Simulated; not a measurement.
# Sn2PbO3: a closer look at a trial structure, part 2 of 4

Aim: for this structure of Sn2PbO3, see whether it has a gap, which orbitals make up the states near it and how charge is shared, tighten the relaxation, test it by its phonons and get its elastic tensor.

DFT PBE, scalar-relativistic, plane waves, PAW.

## Step 3: Tight relaxation for the response runs, on the response runs' mesh and smearing

Input file input.yaml:

```yaml
crystal:
  lattice:
    - [3.9238350161, 0.0, 0.0]
    - [0.0, 3.9238350161, 0.0]
    - [0.0, 0.0, 15.9030757944]
  atoms:
    - { symbol: Sn, position: [0.0, 0.5, 0.0719113871] }
    - { symbol: Sn, position: [0.0, 0.5, 0.4124413877] }
    - { symbol: Sn, position: [0.5, 0.0, 0.9280886129] }
    - { symbol: Sn, position: [0.5, 0.0, 0.5875586123] }
    - { symbol: Pb, position: [0.0, 0.5, 0.737298846] }
    - { symbol: Pb, position: [0.5, 0.0, 0.262701154] }
    - { symbol: O, position: [0.0, 0.0, 0.6588898659] }
    - { symbol: O, position: [0.0, 0.0, 0.0] }
    - { symbol: O, position: [0.0, 0.0, 0.3411101341] }
    - { symbol: O, position: [0.5, 0.5, 0.6588898659] }
    - { symbol: O, position: [0.5, 0.5, 0.0] }
    - { symbol: O, position: [0.5, 0.5, 0.3411101341] }
basis:
  ecutwfc: 420
kpoints:
  mp_grid: { grid: [8, 8, 2] }
hamiltonian:
  xc: pbe
scf:
  occupations: { method: fixed }
output:
  forces: true
  stress: true
  eigenvalues: true
  write_density: true
  write_potential: true
  elf: true
  volumetric_format: npy
relax:
  adjacent_minimum: "off"
  f_tol: 0.001
  max_steps: 60
  cell: { stress_tol: 0.01 }
```

The run is started by

```
dft run input.yaml --threads 1 --pin off --max-ram 2560MiB --backend cpu --events-out ev --progress --plain --runs-dir out
```

The program printed:

```text
Warning: RAYON_NUM_THREADS=1 ignored (pool sized by the plan → 1); use --threads N
Engine: dft, aarch64-unknown-linux-gnu
Pseudopotentials: kind: paw
Pseudopotential: Sn, paw, valence charge 14, recommended cutoff 420 eV (normal), Sn.paw
Pseudopotential: Pb, paw, valence charge 14, recommended cutoff 420 eV (normal), Pb.paw
Pseudopotential: O, paw, valence charge 6, recommended cutoff 420 eV (normal), O.paw
Functional definition: PBE
  parameter kappa = 0.804
  parameter beta = 0.06672455060314922
  exchange = pbe_x(kappa = kappa, mu = beta*pi^2/3)
  correlation = pbe_c(beta = beta)
Crystal: 12 atoms, lattice volume = 244.851 Å³
Basis set: ecut = 420 eV, 4837 PW (Γ), exchange–correlation on 54×54×216 points (8 copies of the dense FFT grid, shifted against one another)
Bands: 72, of which v1, the nominal top of the filled ones, is band 60 counted from 1 (59 counted from 0)
Symmetry: 16 space group operations
Space group: P4/nmm (ITA 129), of the structure as read, at distance tolerance 6.3e-5 Å
k-points: 30 of 128
Non-local potential: Sn, projectors of the file, l = 0: 2, l = 1: 2, l = 2: 2, l = 3: 2
Non-local potential: Pb, projectors of the file, l = 0: 2, l = 1: 2, l = 2: 2, l = 3: 2
Non-local potential: O, projectors of the file, l = 0: 2, l = 1: 2, l = 2: 1
PAW form: soft (Blöchl's): semilocal exchange-correlation on the pseudo side does not see the compensation charge
PAW one-centre angular grid: Sn, 590 points (default); XC on 64 Gauss nodes
PAW one-centre angular grid: Pb, 590 points (default); XC on 64 Gauss nodes
PAW one-centre angular grid: O, 110 points (default); XC on 64 Gauss nodes
Initial density: superposition of atomic densities (neutral atoms: chi_scale 0, normalization atom), corrected by the library's trained network
Initial wavefunctions: pseudopotential atomic-orbital guess
Functional: x = pbe(κ = 0.804, μ = 0.2195149727645171), c = pbe(β = 0.06672455060314922)
SCF iter   1: F=—  HF=-51313.853085 eV  |F-HF|=—  |Δ(HF+E_count)|=         —  Δρ=2.65e-3  dr2=1.54e-1  ethr=1.77e-3  ⟨swp⟩=5.1  Hψ=7282  notcnv=0  defer=278
preconditioner: auto → Resta (q_TF=auto, 2.423 Å⁻¹)  ε∞=3.4  [insulator: Δε(μ)=0.911 eV  Ē_g=16.874 eV  n_scr=68 (ndim 8)  ℏωp=26.0 eV  f_vac=0.059  ε∞_Penn≈3.4]
SCF iter   2: F=—  HF=-51313.833110 eV  |F-HF|=—  |Δ(HF+E_count)|=   2.00e-2  Δρ=2.75e-3  dr2=1.58e-2  ethr=1.28e-4  ⟨swp⟩=2.0  Hψ=2609  notcnv=0  defer=298
SCF iter   3: F=—  HF=-51313.830971 eV  |F-HF|=—  |Δ(HF+E_count)|=   2.14e-3  Δρ=1.13e-3  dr2=4.88e-3  ethr=1.31e-5  ⟨swp⟩=2.0  Hψ=3211  notcnv=0  defer=300
SCF iter   4: F=—  HF=-51313.830591 eV  |F-HF|=—  |Δ(HF+E_count)|=   3.80e-4  Δρ=5.16e-4  dr2=6.96e-4  ethr=4.06e-6  ⟨swp⟩=2.2  Hψ=2551  notcnv=0  defer=300
SCF iter   5: F=—  HF=-51313.830671 eV  |F-HF|=—  |Δ(HF+E_count)|=   8.05e-5  Δρ=1.47e-4  dr2=5.77e-5  ethr=5.80e-7  ⟨swp⟩=2.0  Hψ=2756  notcnv=0  defer=300
SCF iter   6: F=—  HF=-51313.830875 eV  |F-HF|=—  |Δ(HF+E_count)|=   2.04e-4  Δρ=1.21e-4  dr2=3.58e-5  ethr=4.81e-8  ⟨swp⟩=2.0  Hψ=3262  notcnv=0  defer=212
SCF iter   7: F=—  HF=-51313.830874 eV  |F-HF|=—  |Δ(HF+E_count)|=   4.74e-7  Δρ=2.56e-5  dr2=1.43e-6  ethr=2.98e-8  ⟨swp⟩=2.0  Hψ=3158  notcnv=0  defer=212
SCF iter   8: F=-51313.830876 eV  HF=-51313.830876 eV  |F-HF|=1.20e-7  |Δ(HF+E_count)|=   1.79e-6  Δρ=5.32e-6  dr2=6.89e-8  ethr=8.33e-11  ⟨swp⟩=16.6  Hψ=19878  notcnv=0
SCF 1 converged in 8 iterations: F = -51313.830876 eV  dr2 = 6.89e-8
relax step   1: F+E_penalty+E_count = -51313.83087626 eV  Δ(F+E_penalty+E_count) = +0.000e0 eV  max|allowed force component| = 2.990e-3 eV/Å  Δτ_max = 0.0000 Å  P = +0.004 GPa  Ω = 244.851 Å³  (8 SCF iters, dr2 threshold 1.00e-7 eV, accepted)
Crystal: 12 atoms, lattice volume = 245.011 Å³
Initial density: handed on by an earlier stage of this run
Initial wavefunctions: those handed on with the density
iter 1 solved again at ethr=2.69e-7 eV; its pass at ethr=3.10e-3 eV (dr2=3.23e-4 eV) is discarded
SCF iter   1: F=—  HF=-51313.830427 eV  |F-HF|=—  |Δ(HF+E_count)|=         —  Δρ=4.23e-4  dr2=3.30e-4  ethr=2.69e-7  ⟨swp⟩=2.7  Hψ=8001  notcnv=0  defer=300
preconditioner: auto → Resta (q_TF=auto, 2.422 Å⁻¹)  ε∞=3.4  [insulator: Δε(μ)=0.687 eV  Ē_g=16.852 eV  n_scr=68 (ndim 8)  ℏωp=26.0 eV  f_vac=0.057  ε∞_Penn≈3.4]
SCF iter   2: F=—  HF=-51313.830379 eV  |F-HF|=—  |Δ(HF+E_count)|=   4.86e-5  Δρ=2.38e-4  dr2=7.14e-5  ethr=2.69e-7  ⟨swp⟩=2.1  Hψ=3362  notcnv=0  defer=265
SCF iter   3: F=—  HF=-51313.830311 eV  |F-HF|=—  |Δ(HF+E_count)|=   6.74e-5  Δρ=1.24e-4  dr2=3.78e-5  ethr=5.95e-8  ⟨swp⟩=2.0  Hψ=3241  notcnv=0  defer=198
SCF iter   4: F=—  HF=-51313.830305 eV  |F-HF|=—  |Δ(HF+E_count)|=   5.94e-6  Δρ=3.44e-5  dr2=2.69e-6  ethr=3.15e-8  ⟨swp⟩=2.0  Hψ=2592  notcnv=0  defer=188
SCF iter   5: F=—  HF=-51313.830529 eV  |F-HF|=—  |Δ(HF+E_count)|=   2.24e-4  Δρ=6.80e-6  dr2=1.49e-7  ethr=2.24e-9  ⟨swp⟩=2.0  Hψ=2670  notcnv=0  defer=187
SCF iter   6: F=—  HF=-51313.830529 eV  |F-HF|=—  |Δ(HF+E_count)|=   8.59e-8  Δρ=3.86e-6  dr2=3.84e-8  ethr=1.24e-10  ⟨swp⟩=2.0  Hψ=2695  notcnv=0  defer=187
SCF iter   7: F=—  HF=-51313.830529 eV  |F-HF|=—  |Δ(HF+E_count)|=   5.84e-9  Δρ=1.90e-6  dr2=9.16e-9  ethr=3.20e-11  ⟨swp⟩=2.0  Hψ=3175  notcnv=0  defer=187
SCF iter   8: F=—  HF=-51313.830529 eV  |F-HF|=—  |Δ(HF+E_count)|=   1.99e-9  Δρ=4.43e-7  dr2=8.35e-10  ethr=7.63e-12  ⟨swp⟩=2.0  Hψ=2693  notcnv=0  defer=187
SCF iter   9: F=-51313.830529 eV  HF=-51313.830529 eV  |F-HF|=5.09e-11  |Δ(HF+E_count)|=  7.64e-10  Δρ=1.27e-7  dr2=7.53e-11  ethr=1.00e-12  ⟨swp⟩=14.9  Hψ=15479  notcnv=0
SCF 2 converged in 9 iterations: F = -51313.830529 eV  dr2 = 7.53e-11
relax step   2: F+E_penalty+E_count = -51313.83052911 eV  Δ(F+E_penalty+E_count) = +3.472e-4 eV  max|allowed force component| = 5.639e-3 eV/Å  Δτ_max = 0.0070 Å  P = +0.005 GPa  Ω = 245.011 Å³  energy of the carried Pulay correction = -3.497e-4 eV  (9 SCF iters, dr2 threshold 5.59e-10 eV, accepted)
Crystal: 12 atoms, lattice volume = 245.017 Å³
iter 1 solved again at ethr=6.18e-8 eV; its pass at ethr=3.10e-3 eV (dr2=7.41e-5 eV) is discarded
SCF iter   1: F=—  HF=-51313.830373 eV  |F-HF|=—  |Δ(HF+E_count)|=         —  Δρ=2.08e-4  dr2=7.38e-5  ethr=6.18e-8  ⟨swp⟩=2.0  Hψ=7173  notcnv=0  defer=275
preconditioner: auto → Resta (q_TF=auto, 2.422 Å⁻¹)  ε∞=3.4  [insulator: Δε(μ)=0.696 eV  Ē_g=16.852 eV  n_scr=68 (ndim 8)  ℏωp=26.0 eV  f_vac=0.056  ε∞_Penn≈3.4]
SCF iter   2: F=—  HF=-51313.830300 eV  |F-HF|=—  |Δ(HF+E_count)|=   7.25e-5  Δρ=1.14e-4  dr2=1.62e-5  ethr=6.15e-8  ⟨swp⟩=2.1  Hψ=3459  notcnv=0  defer=183
SCF iter   3: F=—  HF=-51313.830298 eV  |F-HF|=—  |Δ(HF+E_count)|=   2.25e-6  Δρ=6.19e-5  dr2=9.70e-6  ethr=1.35e-8  ⟨swp⟩=2.0  Hψ=3411  notcnv=0  defer=183
SCF iter   4: F=—  HF=-51313.830527 eV  |F-HF|=—  |Δ(HF+E_count)|=   2.29e-4  Δρ=1.61e-5  dr2=5.92e-7  ethr=8.08e-9  ⟨swp⟩=2.0  Hψ=2575  notcnv=0  defer=183
SCF iter   5: F=—  HF=-51313.830527 eV  |F-HF|=—  |Δ(HF+E_count)|=   1.25e-7  Δρ=3.98e-6  dr2=4.43e-8  ethr=4.93e-10  ⟨swp⟩=2.0  Hψ=2683  notcnv=0  defer=183
SCF iter   6: F=—  HF=-51313.830527 eV  |F-HF|=—  |Δ(HF+E_count)|=   1.70e-8  Δρ=2.74e-6  dr2=1.93e-8  ethr=3.69e-11  ⟨swp⟩=2.0  Hψ=3177  notcnv=0  defer=183
SCF iter   7: F=-51313.830527 eV  HF=-51313.830527 eV  |F-HF|=1.15e-9  |Δ(HF+E_count)|=  4.66e-10  Δρ=6.83e-7  dr2=1.67e-9  ethr=1.66e-12  ⟨swp⟩=13.1  Hψ=17175  notcnv=0
SCF 3 converged in 7 iterations: F = -51313.830527 eV  dr2 = 1.67e-9
relax step   3: F+E_penalty+E_count = -51313.83052696 eV  Δ(F+E_penalty+E_count) = +2.144e-6 eV  max|allowed force component| = 4.188e-4 eV/Å  Δτ_max = 0.0030 Å  P = -0.000 GPa  Ω = 245.017 Å³  energy of the carried Pulay correction = -3.645e-4 eV  (7 SCF iters, dr2 threshold 1.99e-9 eV, accepted)
Initial wavefunctions: pseudopotential atomic-orbital guess (no wavefunctions were taken with the density)
iter 1 solved again at ethr=7.52e-8 eV; its pass at ethr=3.10e-3 eV (dr2=9.03e-5 eV) is discarded
SCF iter   1: F=—  HF=-51313.830611 eV  |F-HF|=—  |Δ(HF+E_count)|=         —  Δρ=3.31e-6  dr2=4.85e-9  ethr=7.52e-8  ⟨swp⟩=4.0  Hψ=13538  notcnv=0  defer=300
eigensolver tolerance schedule: the retry pair's looser diagonalisation over-reported the residual by 18593.24 of it (diagonalisation noise at 0.82 of the residual, at the tolerance the schedule requests for it); recorded, not acted on — ethr = c·dr2/N_el stays at c = 1.0e-1
preconditioner: auto → Resta (q_TF=auto, 2.422 Å⁻¹)  ε∞=3.4  [insulator: Δε(μ)=0.693 eV  Ē_g=16.855 eV  n_scr=68 (ndim 8)  ℏωp=26.0 eV  f_vac=0.056  ε∞_Penn≈3.4]
SCF iter   2: F=—  HF=-51313.830777 eV  |F-HF|=—  |Δ(HF+E_count)|=   1.66e-4  Δρ=2.09e-6  dr2=2.49e-9  ethr=4.04e-12  ⟨swp⟩=3.9  Hψ=5641  notcnv=0  defer=297
SCF iter   3: F=—  HF=-51313.830777 eV  |F-HF|=—  |Δ(HF+E_count)|=   1.30e-8  Δρ=7.61e-7  dr2=7.01e-10  ethr=2.08e-12  ⟨swp⟩=2.0  Hψ=3177  notcnv=0  defer=297
SCF iter   4: F=—  HF=-51313.830777 eV  |F-HF|=—  |Δ(HF+E_count)|=   1.82e-9  Δρ=3.51e-7  dr2=3.49e-10  ethr=1.00e-12  ⟨swp⟩=2.0  Hψ=2697  notcnv=0  defer=297
SCF iter   5: F=—  HF=-51313.830777 eV  |F-HF|=—  |Δ(HF+E_count)|=  7.28e-12  Δρ=1.40e-7  dr2=3.78e-11  ethr=1.00e-12  ⟨swp⟩=2.0  Hψ=2270  notcnv=0  defer=297
SCF iter   6: F=—  HF=-51313.830777 eV  |F-HF|=—  |Δ(HF+E_count)|=  2.18e-11  Δρ=1.01e-7  dr2=2.47e-11  ethr=1.00e-12  ⟨swp⟩=1.0  Hψ=1977  notcnv=0  defer=297
SCF iter   7: F=-51313.830777 eV  HF=-51313.830777 eV  |F-HF|=1.46e-11  |Δ(HF+E_count)|=  7.28e-12  Δρ=2.15e-8  dr2=1.20e-12  ethr=1.00e-12  ⟨swp⟩=13.4  Hψ=14130  notcnv=0
SCF 4 converged in 7 iterations: F = -51313.830777 eV  dr2 = 1.20e-12
relax step   4: F+E_penalty+E_count = -51313.83077750 eV  Δ(F+E_penalty+E_count) = -2.505e-4 eV  max|allowed force component| = 4.028e-4 eV/Å  Δτ_max = 0.0000 Å  P = +0.002 GPa  Ω = 245.017 Å³  stress off target by 3.11e-3 GPa  SCF on the basis re-selected at this cell (its energy is not comparable with the rows above)  (7 SCF iters)
basis re-selected at this cell: Δ(F+E_penalty+E_count) = -2.505e-4 eV, ΔP = +0.002 GPa vs the last step (what re-selecting the basis moved, of the pressure what is left beyond the Pulay correction that the steps carried, after the strain that the cell walked since its last selection, with what the two solves' SCF thresholds leave and, on support functions, any second-order correction that the steps lacked; it is no measure of the basis error at this ecutwfc). This SCF's stress stands 3.11e-3 GPa from its target on what of the cell is left free (relax.cell.stress_tol is 1.00e-2 GPa) and its largest allowed force component is 4.03e-4 eV/Å (relax.f_tol is 1.00e-3 eV/Å): within both
SCF converged after 7 iterations
Free energy (F): -51313.830777 eV
Harris-Foulkes:  -51313.830777 eV  (|F-HF|=1.46e-11)
Internal energy: -51313.830777 eV  (E = F + TS)
E sigma→0 (E₀):  -51313.830777 eV
Fermi energy:    8.120182 eV
--- Per-component energies (eV) ---
  E_band       = -629.339738
  E_kinetic    = 2368.446910
  E_local      = -9630.032878  (includes V_loc(G=0)·N_el)
  E_nonlocal   = 861.438830
  E_hartree    = 4642.118123
  E_xc         = -2412.557393
  E_vxc        = -1210.790786  (∫ρ·V_xc dr)
  E_paw        = -38303.908728  (= ΣΔE_a)
  E_vpaw       = -2302.652476  (= ΣTr[D̂ρ^β])
  E_aug_tail   = 0.014370  (compensation charges beyond the density's cutoff)
  E_ewald      = -8839.350011
  E_smearing   = -0.000000  (= −TS)
  E_closure    = -0.000000  (closes the sum)
  Σ components = -51313.830777   (vs F -51313.830777, Δ=0.00e0)
--- Forces (eV/Å), atoms counted from 1 ---
  atom   1  Sn     0.00000000     0.00000000     0.00027068
  atom   2  Sn     0.00000000     0.00000000     0.00020438
  atom   3  Sn     0.00000000     0.00000000    -0.00027068
  atom   4  Sn     0.00000000     0.00000000    -0.00020438
  atom   5  Pb     0.00000000     0.00000000     0.00040278
  atom   6  Pb     0.00000000     0.00000000    -0.00040278
  atom   7  O      0.00000000     0.00000000    -0.00014432
  atom   8  O      0.00000000     0.00000000     0.00000000
  atom   9  O      0.00000000     0.00000000     0.00014432
  atom  10  O      0.00000000     0.00000000    -0.00014432
  atom  11  O      0.00000000     0.00000000    -0.00000000
  atom  12  O      0.00000000     0.00000000     0.00014432
  max |Σ_I F_I| component: 1.67e-16 eV/Å
--- Stress (GPa, compression-positive) ---
        0.001371       0.000000       0.000000
        0.000000       0.001371       0.000000
        0.000000       0.000000       0.003109
  P = ⅓ Tr σ = 0.0020 GPa (0.020 kbar)
--- Band table (eV; the first three rows and the last of 30) ---
  k-point 0: bands = ["-14.0812", "-13.7461", "-13.7311", "-13.7311", "-13.7160", "-13.6936", "-13.6804", "-13.6718", "-13.6572", "-13.6572", "-12.8197", "-12.8119", "-12.5891", "-12.5891", "-12.5798", "-12.5759", "-12.5721", "-12.5710", "-12.5710", "-12.5657", "-11.8690", "-10.7806", "-10.7705", "-9.6675", "-9.6435", "-9.6434", "-8.3614", "-8.3614", "-8.3613", "-8.3613", "-8.3259", "-8.3255", "-8.2956", "-8.2956", "-7.4044", "-7.4044", "-0.4494", "-0.2032", "0.4380", "1.9338", "1.9338", "2.0019", "3.2019", "3.2409", "3.2409", "3.2821", "3.2821", "3.7360", "4.5247", "4.7178", "4.7178", "5.7301", "5.7579", "5.9657", "5.9657", "5.9684", "5.9684", "6.5927", "7.0166", "8.0549", "9.3218", "9.4372", "10.2520", "11.5747", "11.5747", "11.9194", "11.9273", "12.1469", "12.1469", "12.4704", "13.2269", "13.2269"]
  k-point 1: bands = ["-14.0812", "-13.7461", "-13.7311", "-13.7311", "-13.7160", "-13.6936", "-13.6804", "-13.6718", "-13.6572", "-13.6572", "-12.8197", "-12.8119", "-12.5891", "-12.5891", "-12.5797", "-12.5759", "-12.5721", "-12.5710", "-12.5710", "-12.5657", "-11.8690", "-10.7806", "-10.7705", "-9.6674", "-9.6434", "-9.6434", "-8.3614", "-8.3614", "-8.3613", "-8.3613", "-8.3259", "-8.3255", "-8.2956", "-8.2956", "-7.4044", "-7.4044", "-0.5097", "-0.0051", "0.2417", "1.9337", "1.9337", "2.3716", "2.6347", "3.2403", "3.2403", "3.2827", "3.2827", "4.0643", "4.5246", "4.7179", "4.7179", "5.7302", "5.7577", "5.9656", "5.9656", "5.9688", "5.9688", "6.2843", "7.3534", "7.9693", "9.3186", "9.4195", "10.2435", "11.5271", "11.5271", "11.8144", "12.0484", "12.5130", "12.5363", "12.5363", "12.5558", "12.5558"]
  k-point 2: bands = ["-14.0734", "-13.7469", "-13.7323", "-13.7290", "-13.7191", "-13.7031", "-13.6897", "-13.6792", "-13.6569", "-13.6529", "-12.8113", "-12.8046", "-12.6111", "-12.5963", "-12.5884", "-12.5824", "-12.5738", "-12.5701", "-12.5679", "-12.5558", "-11.7669", "-10.7156", "-10.7055", "-9.7346", "-9.6626", "-9.6623", "-8.3604", "-8.3604", "-8.3423", "-8.3423", "-8.3192", "-8.3188", "-8.3004", "-8.3004", "-7.4313", "-7.4311", "-0.3930", "-0.1524", "0.4027", "1.9494", "1.9800", "2.0255", "2.8344", "3.1077", "3.2744", "3.3320", "3.3715", "3.6420", "4.3551", "4.5925", "4.8281", "5.4945", "5.5363", "5.8492", "5.8512", "5.8733", "5.9484", "6.8131", "7.0540", "8.1110", "9.6547", "9.7748", "10.6041", "10.7946", "11.1036", "11.7112", "12.0002", "12.2884", "12.5040", "12.6332", "13.0495", "13.3042"]
  k-point 29: bands = ["-13.9986", "-13.9986", "-13.7270", "-13.7270", "-13.6993", "-13.6993", "-13.6476", "-13.6476", "-13.6440", "-13.6440", "-12.7387", "-12.7387", "-12.7180", "-12.7180", "-12.6020", "-12.6020", "-12.5811", "-12.5811", "-12.5347", "-12.5347", "-10.4715", "-10.4715", "-9.9724", "-9.9724", "-9.9634", "-9.9634", "-8.3753", "-8.3753", "-8.2957", "-8.2957", "-8.2679", "-8.2679", "-7.7505", "-7.7505", "-7.7477", "-7.7477", "-0.8466", "-0.8466", "-0.5350", "-0.5350", "0.3024", "0.3024", "2.8698", "2.8698", "3.8631", "3.8631", "4.0088", "4.0088", "5.3612", "5.3612", "5.4383", "5.4383", "5.7054", "5.7054", "6.4773", "6.4773", "6.6803", "6.6803", "6.7729", "6.7729", "8.9486", "8.9486", "9.4343", "9.4343", "10.9652", "10.9652", "11.5825", "11.5825", "12.4749", "12.4749", "12.9061", "12.9061"]
--- Relaxed structure (3 steps of the walk, 3 accepted, 1 SCFs on fresh bases) ---
  F+E_penalty+E_count = -51313.83077750 eV   max|allowed force component| = 4.028e-4 eV/Å   (the final SCF, on the basis selected at the relaxed cell)
  cell:  # Å, volume = 245.0175 Å³
    - [3.9239314787592767, 0.0, 0.0]
    - [0.0, 3.9239314787592767, 0.0]
    - [0.0, 0.0, 15.913078577940487]
  atoms:
    - { symbol: Sn, position: [-5.266180478248758e-35, 0.5, 0.07186162845069871] }
    - { symbol: Sn, position: [2.556398290412018e-35, 0.5, 0.41258877620209455] }
    - { symbol: Sn, position: [0.5, 5.496256324385839e-36, 0.9281383715493013] }
    - { symbol: Sn, position: [0.5, -2.1729385468502152e-36, 0.5874112237979056] }
    - { symbol: Pb, position: [1.0225593161648072e-35, 0.5, 0.7370468509658177] }
    - { symbol: Pb, position: [0.5, 2.4285783758914177e-36, 0.2629531490341825] }
    - { symbol: O, position: [2.556398290412018e-35, -2.1729385468502152e-36, 0.658700005704575] }
    - { symbol: O, position: [-2.505270324603778e-35, -2.1729385468502152e-36, -6.817562756427981e-21] }
    - { symbol: O, position: [3.169933880110902e-35, 8.947394016442065e-37, 0.3412999942954251] }
    - { symbol: O, position: [0.5, 0.5, 0.658700005704575] }
    - { symbol: O, position: [0.5, 0.5, -6.817562756427945e-21] }
    - { symbol: O, position: [0.5, 0.5, 0.3412999942954251] }
```

Run time: 2.9 min. Hardware: 1 thread of Arm Neoverse V1, shared host; peak memory 0.7 GiB.

Relaxation path:

| step | E - E(step 1) (eV/cell) | largest force component (eV/Å) | pressure (GPa) | volume (Å³) |
| --- | --- | --- | --- | --- |
| 1 | 0.0000 | 0.0030 | 0.00 | 244.85 |
| 2 | 0.0003 | 0.0056 | 0.00 | 245.01 |
| 3 | 0.0003 | 0.0004 | 0.00 | 245.02 |
| 4 | 0.0001 | 0.0004 | 0.00 | 245.02 |

Step 1 is the start. Step 4 repeats the geometry before it on a plane-wave basis chosen anew for that cell, so its energy need not be comparable with the rows above.

|  | before | after | change |
| --- | --- | --- | --- |
| a (Å) | 3.924 | 3.924 | 0.0 % |
| b (Å) | 3.924 | 3.924 | 0.0 % |
| c (Å) | 15.903 | 15.913 | +0.1 % |
| volume (Å³/atom) | 20.40 | 20.42 | +0.1 % |
| shortest distance (Å) | 2.266 | 2.266 | 0.0 % |
| space group (0.01 Å) | P4/nmm | P4/nmm | same |

The run keeps the 16 symmetry operations of the start, so it could not have lowered the symmetry.

Density in a lattice plane of the grid's cell (edges 3.92 and 15.91 Å, at 0.000 of the third edge), which holds Sn and Pb and O.

Values in e/Å³, 12 rows by 6 columns:
```
 0.11  0.19  2.40 13.59  2.40  0.19
 0.02  0.04  0.09  0.13  0.09  0.04
 0.07  0.05  0.02  0.01  0.02  0.05
 7.12  1.48  0.17  0.15  0.17  1.48
 0.15  0.21  2.66 15.62  2.66  0.21
 0.03  0.05  0.12  0.18  0.12  0.05
 0.15  0.08  0.02  0.01  0.02  0.08
 7.12  1.53  0.25  0.37  0.25  1.53
 0.07  0.21  2.53  8.84  2.53  0.21
 0.02  0.03  0.08  0.13  0.08  0.03
 0.11  0.06  0.02  0.01  0.02  0.06
 7.65  1.64  0.20  0.21  0.20  1.64
```
Columns run along the first of these edges and rows up along the second, over one cell in 6 and 12 even steps from the bottom left corner. Atoms in the plane (fractional): Sn at (0.50, 0.93), Sn at (0.50, 0.59), Pb at (0.50, 0.26), O at (0.00, 0.66), O at (1.00, 1.00), O at (0.00, 0.34).

ELF in the same plane.

Ten even steps from ' ' (0.00) to '@' (0.81):
```
@@==::  ::==
  --==  ==--
  --@@##@@--
    ..==..  
..          
@@##..  ..##
==@@::::::@@
##--::  ::--
  --==..==--
  ::%%@@%%::
      ..    
##==      ==
==@@......@@
@@**--::--**
..::--  --::
  --**++**--
    --**--  
            
@@**      **
::@@::..::@@
```
Columns run along the first of these edges and rows up along the second, over one cell in 6 and 20 even steps from the bottom left corner. Atoms in the plane (fractional): Sn at (0.50, 0.93), Sn at (0.50, 0.59), Pb at (0.50, 0.26), O at (0.00, 0.66), O at (1.00, 1.00), O at (0.00, 0.34).

Both are smooth fields of the valence electrons: close to the nuclei they are not physical.

Outside the cores ELF peaks at 0.83 in the shell around O, 0.6 Å from O; 0.82 beside Sn, off the lines to its neighbours, 1.6 Å from Sn; 0.62 beside Pb, off the lines to its neighbours, 1.6 Å from Pb.

[end of part 2 of 4]
